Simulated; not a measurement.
# TaC2: from a guess to a relaxed structure, part 3 of 3

Aim: relax a trial structure of TaC2 and see where it ends.

DFT PBE, scalar-relativistic, plane waves, PAW. Earlier steps stand in the parts before.

## (4) Coarse relaxation, continued

The end of the coarse run is made exact in the group found at a tolerance of 0.06 Å and reduced to its primitive cell.

Contents of input.yaml:

```yaml
crystal:
  lattice:
    - [0.0, 3.1046848613, 3.1046848613]
    - [3.1046848613, 0.0, 3.1046848613]
    - [3.1046848613, 3.1046848613, 0.0]
  atoms:
    - { symbol: Ta, position: [0.0, 0.0, 0.0] }
    - { symbol: Ta, position: [0.25, 0.25, 0.25] }
    - { symbol: C, position: [0.625, 0.625, 0.625] }
    - { symbol: C, position: [0.125, 0.625, 0.625] }
    - { symbol: C, position: [0.625, 0.625, 0.125] }
    - { symbol: C, position: [0.625, 0.125, 0.625] }
basis:
  ecutwfc: 420
kpoints:
  mp_grid: { grid: [6, 6, 6] }
hamiltonian:
  xc: pbe
scf:
  occupations: { method: gaussian, width: 0.1 }
  lower_state_search: "off"
output:
  forces: true
  stress: true
  eigenvalues: true
relax:
  adjacent_minimum: "off"
  f_tol: 0.04
  max_steps: 70
  cell: { stress_tol: 0.4 }
```

Run with:

```sh
dft run input.yaml --threads 1 --pin off --max-ram 2560MiB --backend cpu --events-out ev --progress --plain --runs-dir out
```

The program printed:

```text
Warning: RAYON_NUM_THREADS=1 ignored (pool sized by the plan → 1); use --threads N
Engine: dft, x86_64-unknown-linux-gnu
Pseudopotentials: kind: paw
Pseudopotential: Ta, paw, valence charge 13, recommended cutoff 420 eV (normal), Ta.paw
Pseudopotential: C, paw, valence charge 4, recommended cutoff 420 eV (normal), C.paw
Functional definition: PBE
  parameter kappa = 0.804
  parameter beta = 0.06672455060314922
  exchange = pbe_x(kappa = kappa, mu = beta*pi^2/3)
  correlation = pbe_c(beta = beta)
Crystal: 6 atoms, lattice volume = 59.853 Å³
Basis set: ecut = 420 eV, 1211 PW (Γ), exchange–correlation on 60×60×60 points (8 copies of the dense FFT grid, shifted against one another)
Bands: 27, of which v1, the nominal top of the filled ones, is band 21 counted from 1 (20 counted from 0)
Symmetry: 48 space group operations
Space group: Fd-3m (ITA 227), of the structure as read, at distance tolerance 3.9e-5 Å
k-points: 16 of 216
Non-local potential: Ta, projectors of the file, l = 0: 3, l = 1: 2, l = 2: 2, l = 3: 1
Non-local potential: C, projectors of the file, l = 0: 2, l = 1: 2, l = 2: 1
PAW form: soft (Blöchl's): semilocal exchange-correlation on the pseudo side does not see the compensation charge
PAW one-centre angular grid: Ta, 590 points (default); XC on 64 Gauss nodes
PAW one-centre angular grid: C, 110 points (default); XC on 64 Gauss nodes
Initial density: superposition of atomic densities (neutral atoms: chi_scale 0, normalization atom), corrected by the library's trained network
Initial wavefunctions: pseudopotential atomic-orbital guess
Functional: x = pbe(κ = 0.804, μ = 0.2195149727645171), c = pbe(β = 0.06672455060314922)
SCF iter   1: F=—  HF=-20854.678239 eV  |F-HF|=—  |Δ(HF+E_count)|=         —  Δρ=1.61e-2  dr2=3.41e-1  ethr=1.77e-3  ⟨swp⟩=4.1  Hψ=1843  notcnv=0
preconditioner: auto → none  [insulator: Δε(μ)=0.105 eV  Ē_g=7.977 eV  σ=0.100 eV  W_gap=0.51  n_scr=14 (ndim 8)  ℏωp=24.5 eV  f_vac=0.000  D(μ)=2.30/eV (n_scr^D=14)  ε∞_Penn≈10.4]
SCF iter   2: F=—  HF=-20854.616906 eV  |F-HF|=—  |Δ(HF+E_count)|=   6.13e-2  Δρ=2.23e-3  dr2=1.49e-3  ethr=8.11e-4  ⟨swp⟩=2.0  Hψ=615  notcnv=0  defer=15
SCF iter   3: F=—  HF=-20854.616229 eV  |F-HF|=—  |Δ(HF+E_count)|=   6.77e-4  Δρ=1.03e-3  dr2=3.04e-4  ethr=3.54e-6  ⟨swp⟩=2.0  Hψ=595  notcnv=0  defer=15
SCF iter   4: F=—  HF=-20854.616337 eV  |F-HF|=—  |Δ(HF+E_count)|=   1.08e-4  Δρ=2.19e-4  dr2=5.36e-5  ethr=7.25e-7  ⟨swp⟩=2.0  Hψ=591  notcnv=0  defer=15
SCF iter   5: F=—  HF=-20854.616331 eV  |F-HF|=—  |Δ(HF+E_count)|=   6.72e-6  Δρ=4.92e-5  dr2=2.36e-6  ethr=1.28e-7  ⟨swp⟩=2.0  Hψ=523  notcnv=0  defer=15
SCF iter   6: F=-20854.616330 eV  HF=-20854.616330 eV  |F-HF|=2.97e-8  |Δ(HF+E_count)|=   4.02e-7  Δρ=5.41e-6  dr2=3.53e-8  ethr=2.38e-10  ⟨swp⟩=7.9  Hψ=1882  notcnv=0
SCF 1 converged in 6 iterations: F = -20854.616330 eV  dr2 = 3.53e-8
relax step   1: F+E_penalty+E_count = -20854.61633008 eV  Δ(F+E_penalty+E_count) = +0.000e0 eV  max|allowed force component| = 1.465e-17 eV/Å  Δτ_max = 0.0000 Å  P = -1.482 GPa  Ω = 59.853 Å³  (6 SCF iters, dr2 threshold 1.00e-7 eV, accepted)
Crystal: 6 atoms, lattice volume = 59.312 Å³
Initial density: handed on by an earlier stage of this run
Initial wavefunctions: those handed on with the density
iter 1 solved again at ethr=1.00e-6 eV; its pass at ethr=3.10e-3 eV (dr2=4.21e-4 eV) is discarded
SCF iter   1: F=—  HF=-20854.619213 eV  |F-HF|=—  |Δ(HF+E_count)|=         —  Δρ=6.46e-4  dr2=4.07e-4  ethr=1.00e-6  ⟨swp⟩=2.0  Hψ=2361  notcnv=0
preconditioner: auto → Kerker (q_TF=auto, 2.576 Å⁻¹)  [metal: Δε(μ)=0.072 eV  Ē_g=7.975 eV  σ=0.100 eV  W_gap=0.38  n_scr=14 (ndim 8)  ℏωp=24.6 eV  f_vac=0.000  D(μ)=2.93/eV (n_scr^D=26)]
SCF iter   2: F=—  HF=-20854.619160 eV  |F-HF|=—  |Δ(HF+E_count)|=   5.27e-5  Δρ=3.73e-4  dr2=8.00e-5  ethr=9.68e-7  ⟨swp⟩=1.8  Hψ=473  notcnv=0
SCF iter   3: F=—  HF=-20854.619139 eV  |F-HF|=—  |Δ(HF+E_count)|=   2.14e-5  Δρ=1.08e-4  dr2=1.27e-5  ethr=1.91e-7  ⟨swp⟩=2.1  Hψ=623  notcnv=0
SCF iter   4: F=-20854.619135 eV  HF=-20854.619135 eV  |F-HF|=7.49e-8  |Δ(HF+E_count)|=   3.30e-6  Δρ=2.33e-5  dr2=1.65e-7  ethr=1.43e-9  ⟨swp⟩=4.2  Hψ=1953  notcnv=0
SCF 2 converged in 4 iterations: F = -20854.619135 eV  dr2 = 1.65e-7
relax step   2: F+E_penalty+E_count = -20854.61913537 eV  Δ(F+E_penalty+E_count) = -2.805e-3 eV  max|allowed force component| = 1.172e-16 eV/Å  Δτ_max = 0.0000 Å  P = +0.493 GPa  Ω = 59.312 Å³  energy of the carried Pulay correction = +1.112e-3 eV  (4 SCF iters, dr2 threshold 6.00e-7 eV, accepted)
Crystal: 6 atoms, lattice volume = 59.446 Å³
iter 1 solved again at ethr=5.98e-8 eV; its pass at ethr=3.10e-3 eV (dr2=2.51e-5 eV) is discarded
SCF iter   1: F=—  HF=-20854.619064 eV  |F-HF|=—  |Δ(HF+E_count)|=         —  Δρ=1.64e-4  dr2=2.39e-5  ethr=5.98e-8  ⟨swp⟩=2.0  Hψ=2301  notcnv=0
preconditioner: auto → Kerker (q_TF=auto, 2.575 Å⁻¹)  [metal: Δε(μ)=0.073 eV  Ē_g=7.963 eV  σ=0.100 eV  W_gap=0.39  n_scr=14 (ndim 8)  ℏωp=24.6 eV  f_vac=0.000  D(μ)=2.92/eV (n_scr^D=26)]
SCF iter   2: F=—  HF=-20854.619064 eV  |F-HF|=—  |Δ(HF+E_count)|=   8.47e-8  Δρ=9.34e-5  dr2=4.51e-6  ethr=5.68e-8  ⟨swp⟩=1.8  Hψ=485  notcnv=0
SCF iter   3: F=—  HF=-20854.619063 eV  |F-HF|=—  |Δ(HF+E_count)|=   9.93e-7  Δρ=2.52e-5  dr2=6.53e-7  ethr=1.07e-8  ⟨swp⟩=2.1  Hψ=623  notcnv=0
SCF iter   4: F=-20854.619063 eV  HF=-20854.619063 eV  |F-HF|=4.27e-9  |Δ(HF+E_count)|=   1.80e-7  Δρ=5.37e-6  dr2=9.89e-9  ethr=1.43e-9  ⟨swp⟩=4.9  Hψ=1506  notcnv=0
SCF 3 converged in 4 iterations: F = -20854.619063 eV  dr2 = 9.89e-9
relax step   3: F+E_penalty+E_count = -20854.61906266 eV  Δ(F+E_penalty+E_count) = +7.271e-5 eV  max|allowed force component| = 9.406e-17 eV/Å  Δτ_max = 0.0000 Å  P = -0.005 GPa  Ω = 59.446 Å³  energy of the carried Pulay correction = +8.353e-4 eV  (4 SCF iters, dr2 threshold 6.00e-7 eV, accepted)
Initial wavefunctions: pseudopotential atomic-orbital guess (no wavefunctions were taken with the density)
iter 1 solved again at ethr=3.93e-9 eV; its pass at ethr=3.10e-3 eV (dr2=1.65e-6 eV) is discarded
SCF iter   1: F=—  HF=-20854.618047 eV  |F-HF|=—  |Δ(HF+E_count)|=         —  Δρ=3.45e-5  dr2=1.30e-7  ethr=3.93e-9  ⟨swp⟩=4.1  Hψ=3261  notcnv=0
preconditioner: auto → Kerker (q_TF=auto, 2.575 Å⁻¹)  [metal: Δε(μ)=0.072 eV  Ē_g=7.963 eV  σ=0.100 eV  W_gap=0.38  n_scr=14 (ndim 8)  ℏωp=24.6 eV  f_vac=0.000  D(μ)=2.93/eV (n_scr^D=26)]
SCF iter   2: F=—  HF=-20854.618050 eV  |F-HF|=—  |Δ(HF+E_count)|=   2.63e-6  Δρ=1.83e-5  dr2=2.96e-8  ethr=3.10e-10  ⟨swp⟩=2.7  Hψ=637  notcnv=0
SCF iter   3: F=-20854.618050 eV  HF=-20854.618050 eV  |F-HF|=1.83e-9  |Δ(HF+E_count)|=   6.99e-8  Δρ=3.26e-6  dr2=1.30e-9  ethr=9.14e-12  ⟨swp⟩=4.2  Hψ=1726  notcnv=0
SCF 4 converged in 3 iterations: F = -20854.618050 eV  dr2 = 1.30e-9
relax step   4: F+E_penalty+E_count = -20854.61805014 eV  Δ(F+E_penalty+E_count) = +1.013e-3 eV  max|allowed force component| = 9.098e-17 eV/Å  Δτ_max = 0.0000 Å  P = -0.028 GPa  Ω = 59.446 Å³  stress off target by 2.81e-2 GPa  SCF on the basis re-selected at this cell (its energy is not comparable with the rows above)  (3 SCF iters)
basis re-selected at this cell: Δ(F+E_penalty+E_count) = +1.013e-3 eV, ΔP = -0.023 GPa vs the last step (what re-selecting the basis moved, of the pressure what is left beyond the Pulay correction that the steps carried, after the strain that the cell walked since its last selection, with what the two solves' SCF thresholds leave and, on support functions, any second-order correction that the steps lacked; it is no measure of the basis error at this ecutwfc). This SCF's stress stands 2.81e-2 GPa from its target on what of the cell is left free (relax.cell.stress_tol is 4.00e-1 GPa) and its largest allowed force component is 9.10e-17 eV/Å (relax.f_tol is 4.00e-2 eV/Å): within both
SCF converged after 3 iterations
Free energy (F): -20854.618050 eV
Harris-Foulkes:  -20854.618050 eV  (|F-HF|=1.83e-9)
Internal energy: -20854.603419 eV  (E = F + TS)
E sigma→0 (E₀):  -20854.610734 eV
Entropy (-TS):   -0.014631 eV (-2.439 meV/atom)
Fermi energy:    17.320364 eV
--- Per-component energies (eV) ---
  E_band       = -117.822794
  E_kinetic    = 1060.596312
  E_local      = -1274.601471  (includes V_loc(G=0)·N_el)
  E_nonlocal   = 142.341110
  E_hartree    = 420.911331
  E_xc         = -625.834888
  E_vxc        = -642.081709  (∫ρ·V_xc dr)
  E_paw        = -17184.791321  (= ΣΔE_a)
  E_vpaw       = -245.899902  (= ΣTr[D̂ρ^β])
  E_aug_tail   = 0.000419  (compensation charges beyond the density's cutoff)
  E_ewald      = -3393.224910
  E_smearing   = -0.014631  (= −TS)
  E_closure    = -0.000000  (closes the sum)
  Σ components = -20854.618050   (vs F -20854.618050, Δ=0.00e0)
--- Forces (eV/Å), atoms counted from 1 ---
  atom   1  Ta    -0.00000000    -0.00000000    -0.00000000
  atom   2  Ta     0.00000000     0.00000000     0.00000000
  atom   3  C     -0.00000000     0.00000000     0.00000000
  atom   4  C     -0.00000000     0.00000000    -0.00000000
  atom   5  C     -0.00000000     0.00000000     0.00000000
  atom   6  C     -0.00000000     0.00000000     0.00000000
  max |Σ_I F_I| component: 3.70e-17 eV/Å
--- Stress (GPa, compression-positive) ---
       -0.028062       0.000000       0.000000
        0.000000      -0.028062      -0.000000
        0.000000       0.000000      -0.028062
  P = ⅓ Tr σ = -0.0281 GPa (-0.281 kbar)
--- Band table (eV; the first three rows and the last of 16) ---
  k-point 0: bands = ["-51.0083", "-50.7866", "-17.8602", "-17.8602", "-17.8602", "-17.1603", "-17.1603", "-17.1603", "0.9406", "8.8765", "8.8765", "8.8765", "9.4424", "10.8385", "10.8385", "10.9996", "10.9996", "10.9996", "17.7279", "17.7279", "17.7279", "17.9412", "21.0105", "21.0105", "21.0105", "21.3195", "21.3195"]
  k-point 1: bands = ["-50.9974", "-50.7977", "-17.8846", "-17.8846", "-17.8653", "-17.1636", "-17.1352", "-17.1352", "1.2487", "7.1997", "8.4442", "8.4442", "10.1793", "11.1505", "11.1505", "11.6984", "11.6984", "11.8243", "17.3695", "17.3695", "17.5460", "19.0587", "20.0944", "20.0944", "21.0514", "21.2915", "21.6178"]
  k-point 2: bands = ["-50.9711", "-50.8245", "-17.9290", "-17.9290", "-17.8783", "-17.1669", "-17.0895", "-17.0895", "2.0634", "5.4255", "7.9462", "7.9462", "9.9721", "11.5753", "11.5753", "13.2031", "13.2031", "14.2433", "16.4661", "16.4992", "16.4992", "19.2896", "19.2896", "19.2986", "20.4315", "20.6796", "20.6796"]
  k-point 15: bands = ["-50.8981", "-50.8981", "-18.0447", "-18.0447", "-17.5243", "-17.5243", "-16.9795", "-16.9795", "3.6766", "3.6766", "7.4748", "7.4748", "11.1976", "11.1976", "13.2304", "13.2304", "14.9205", "14.9205", "16.0262", "16.0262", "16.6873", "16.6873", "18.2834", "18.2834", "18.9858", "18.9858", "20.9910"]
--- Relaxed structure (3 steps of the walk, 3 accepted, 1 SCFs on fresh bases) ---
  F+E_penalty+E_count = -20854.61805014 eV   max|allowed force component| = 9.098e-17 eV/Å   (the final SCF, on the basis selected at the relaxed cell)
  cell:  # Å, volume = 59.4463 Å³
    - [-2.101840963569431e-34, 3.097644835919211, 3.097644835919211]
    - [3.097644835919211, -2.4839938660365997e-34, 3.097644835919211]
    - [3.097644835919211, 3.097644835919211, -1.146458707401508e-34]
  atoms:
    - { symbol: Ta, position: [-4.770280157488486e-34, 3.724865334680008e-34, 3.7223958939091913e-34] }
    - { symbol: Ta, position: [0.25, 0.25, 0.25] }
    - { symbol: C, position: [0.6250000000000001, 0.6250000000000001, 0.6250000000000001] }
    - { symbol: C, position: [0.125, 0.6250000000000001, 0.6250000000000002] }
    - { symbol: C, position: [0.6250000000000001, 0.6250000000000001, 0.125] }
    - { symbol: C, position: [0.6250000000000001, 0.125, 0.6250000000000002] }
```

It took 4.4 s on 1 thread of Intel Xeon Platinum 8488C (Sapphire Rapids), shared host; peak memory 0.41 GiB.

Step by step:

```
step  E - E(step 1) (eV/cell)  largest force component (eV/Å)  pressure (GPa)  volume (Å³)
   1                   0.0000                          0.0000           -1.48        59.85
   2                  -0.0028                          0.0000            0.49        59.31
   3                  -0.0027                          0.0000            0.00        59.45
   4                  -0.0017                          0.0000           -0.03        59.45
```

Step 1 is the start. Step 4 repeats the geometry before it on a plane-wave basis chosen anew for that cell, so its energy need not be comparable with the rows above.

Lengths and angles in the start's conventional setting:

|  | before | after | change |
| --- | --- | --- | --- |
| a (Å) | 6.209 | 6.195 | -0.2 % |
| b (Å) | 6.209 | 6.195 | -0.2 % |
| c (Å) | 6.209 | 6.195 | -0.2 % |
| volume (Å³/atom) | 9.98 | 9.91 | -0.7 % |
| shortest distance (Å) | 2.195 | 2.190 | -0.2 % |
| space group (0.01 Å) | Fd-3m | Fd-3m | same |

Forces and stress were held to the start's 48 operations: a distortion of lower symmetry was not tested.

## (5) Relaxation on the finer mesh

The end of the coarse run is made exact in the group found at a tolerance of 0.06 Å and reduced to its primitive cell.

Contents of input.yaml:

```yaml
crystal:
  lattice:
    - [0.0, 3.0976448359, 3.0976448359]
    - [3.0976448359, 0.0, 3.0976448359]
    - [3.0976448359, 3.0976448359, 0.0]
  atoms:
    - { symbol: Ta, position: [0.5, 0.5, 0.5] }
    - { symbol: Ta, position: [0.75, 0.75, 0.75] }
    - { symbol: C, position: [0.125, 0.125, 0.125] }
    - { symbol: C, position: [0.625, 0.125, 0.125] }
    - { symbol: C, position: [0.125, 0.125, 0.625] }
    - { symbol: C, position: [0.125, 0.625, 0.125] }
basis:
  ecutwfc: 420
kpoints:
  mp_grid: { grid: [10, 10, 10] }
hamiltonian:
  xc: pbe
scf:
  occupations: { method: gaussian, width: 0.1 }
output:
  forces: true
  stress: true
  eigenvalues: true
  write_density: true
  write_potential: true
  elf: true
  volumetric_format: npy
relax:
  adjacent_minimum: "off"
  f_tol: 0.01
  max_steps: 80
  cell: { stress_tol: 0.05 }
```

Run with:

```sh
dft run input.yaml --threads 1 --pin off --max-ram 2560MiB --backend cpu --events-out ev --progress --plain --runs-dir out
```

The program printed, shortened:

```text
Warning: RAYON_NUM_THREADS=1 ignored (pool sized by the plan → 1); use --threads N
[...]
[... 4 set-up lines as earlier in the session ...]
[...]
Crystal: 6 atoms, lattice volume = 59.446 Å³
[...]
  cell:  # Å, volume = 59.7120 Å³
    - [-7.961518801399359e-35, 3.1022526246322246, 3.1022526246322246]
    - [3.1022526246322246, -4.382816100170347e-34, 3.1022526246322246]
    - [3.1022526246322246, 3.1022526246322246, -2.886050565507268e-34]
  atoms:
    - { symbol: Ta, position: [0.5, 0.5, 0.5] }
    - { symbol: Ta, position: [0.75, 0.75, 0.75] }
    - { symbol: C, position: [0.125, 0.125, 0.125] }
    - { symbol: C, position: [0.625, 0.125, 0.125] }
    - { symbol: C, position: [0.125, 0.125, 0.625] }
    - { symbol: C, position: [0.125, 0.625, 0.125] }
```

It took 12 s on 1 thread of Intel Xeon Platinum 8488C (Sapphire Rapids), shared host; peak memory 0.41 GiB.

Relaxation path:

| step | E - E(step 1) (eV/cell) | largest force component (eV/Å) | pressure (GPa) | volume (Å³) |
| --- | --- | --- | --- | --- |
| 1 | 0.0000 | 0.0000 | 0.92 | 59.45 |
| 2 | -0.0001 | 0.0000 | -0.20 | 59.77 |
| 3 | -0.0002 | 0.0000 | 0.00 | 59.71 |
| 4 | -0.0007 | 0.0000 | 0.01 | 59.71 |

Step 1 is the start. Step 4 repeats the geometry before it on a plane-wave basis chosen anew for that cell, so its energy need not be comparable with the rows above.

Lengths and angles in the start's conventional setting:

|  | before | after | change |
| --- | --- | --- | --- |
| a (Å) | 6.195 | 6.205 | +0.1 % |
| b (Å) | 6.195 | 6.205 | +0.1 % |
| c (Å) | 6.195 | 6.205 | +0.1 % |
| volume (Å³/atom) | 9.91 | 9.95 | +0.4 % |
| shortest distance (Å) | 2.190 | 2.194 | +0.1 % |
| space group (0.01 Å) | Fd-3m | Fd-3m | same |

Forces and stress were held to the start's 48 operations: a distortion of lower symmetry was not tested.

The maps below are laid out on this run's own conventional cell (a, b, c = 6.205, 6.205, 6.205 Å).

Density in a lattice plane of the grid's cell (edges 6.20 and 6.20 Å, at 0.125 of the third edge), which holds C.

Values in e/Å³, 12 rows by 12 columns:
```
0.57 0.26 0.27 0.31 0.38 0.59 0.88 0.47 0.27 0.61 1.53 1.40
0.61 0.27 0.47 0.88 0.59 0.38 0.31 0.27 0.26 0.57 1.39 1.53
0.35 0.31 0.88 1.73 0.88 0.31 0.35 0.61 0.57 0.39 0.57 0.61
0.31 0.38 0.59 0.88 0.47 0.27 0.61 1.53 1.40 0.57 0.26 0.27
0.89 0.59 0.38 0.31 0.27 0.26 0.57 1.40 1.53 0.61 0.27 0.47
1.73 0.89 0.31 0.35 0.61 0.57 0.39 0.57 0.61 0.35 0.31 0.88
0.88 0.47 0.27 0.61 1.53 1.40 0.57 0.26 0.27 0.31 0.38 0.59
0.31 0.27 0.26 0.57 1.39 1.53 0.61 0.27 0.47 0.88 0.59 0.38
0.35 0.61 0.57 0.39 0.57 0.61 0.35 0.31 0.88 1.73 0.88 0.31
0.61 1.53 1.40 0.57 0.26 0.27 0.31 0.38 0.59 0.88 0.47 0.27
0.57 1.40 1.53 0.61 0.27 0.47 0.89 0.59 0.38 0.31 0.27 0.26
0.39 0.57 0.61 0.35 0.31 0.88 1.73 0.89 0.31 0.35 0.61 0.57
```
Columns run along the first of these edges and rows up along the second, over one cell in 12 and 12 even steps from the bottom left corner. Atoms in the plane (fractional): C at (0.12, 0.12), C at (0.63, 0.63), C at (0.38, 0.38), C at (0.88, 0.88).

ELF in the same plane.

Ten even steps from ' ' (0.12) to '@' (0.81):
```
++::::------::::::::--==++==::    --%%@@@@##%%##
%%--        ..::--==--::::..      ==@@@@==  ==%%
@@==      ..::::--==--::..        --%%%%==  ==@@
%%--    ::======--::::::::------::::++##%%##@@@@
++::....--++++++--....::++##@@%%##==::==##%%@@##
::::::::--======::    --%%@@@@##%%##++::::------
..::--==--::::..      ==@@@@==  ==%%%%--        
::::--==--::..        --%%%%==  ==@@@@==      ..
++==--::::::::------::::++##%%##@@@@%%--    ::==
++++--....::++##@@%%##==::==##%%@@##++::....--++
++==::    --%%@@@@##%%##++::::------::::::::--==
::..      ==@@@@==  ==%%%%--        ..::--==--::
..        --%%%%==  ==@@@@==      ..::::--==--::
::------::::++##%%##@@@@%%--    ::======--::::::
++##@@%%##==::==##%%@@##++::....--++++++--....::
%%@@@@##%%##++::::------::::::::--======::    --
@@@@==  ==%%%%--        ..::--==--::::..      ==
%%%%==  ==@@@@==      ..::::--==--::..        --
++##%%##@@@@%%--    ::==++==--::::::::------::::
::==##%%@@##++::....--++++++--....::++##@@%%##==
```
Columns run along the first of these edges and rows up along the second, over one cell in 24 and 20 even steps from the bottom left corner. Atoms in the plane (fractional): C at (0.12, 0.12), C at (0.63, 0.63), C at (0.38, 0.38), C at (0.88, 0.88).

Both are smooth fields of the valence electrons: close to the nuclei they are not physical.

Maxima of ELF outside the ion cores: 0.83 in the shell around C, 0.6 Å from C.

## (6) Outcome

This closing draws on all 3 parts. Changes of volume or cell count from the first structure of part 1.

```
                              quantity                                                                      value
symmetry at the end (tolerance 0.05 Å)                                                space group Fd-3m (No. 227)
                     conventional cell  a = 6.205 Å, b = 6.205 Å, c = 6.205 Å, α = 90.00°, β = 90.00°, γ = 90.00°
                                volume                                                               9.95 Å³/atom
              energy over the elements                                                              +2.30 eV/atom
                       gap on the mesh                                                               none (metal)
```

What this shows: The space group Fd-3m (No. 227) is kept, and the volume per atom shrinks by 34.2 % from the first guess. The formation energy is positive, so the separate elements lie lower. No finished test with a distortion of lower symmetry is shown, so the end may be a saddle point. Spin-orbit coupling is left out for Ta.
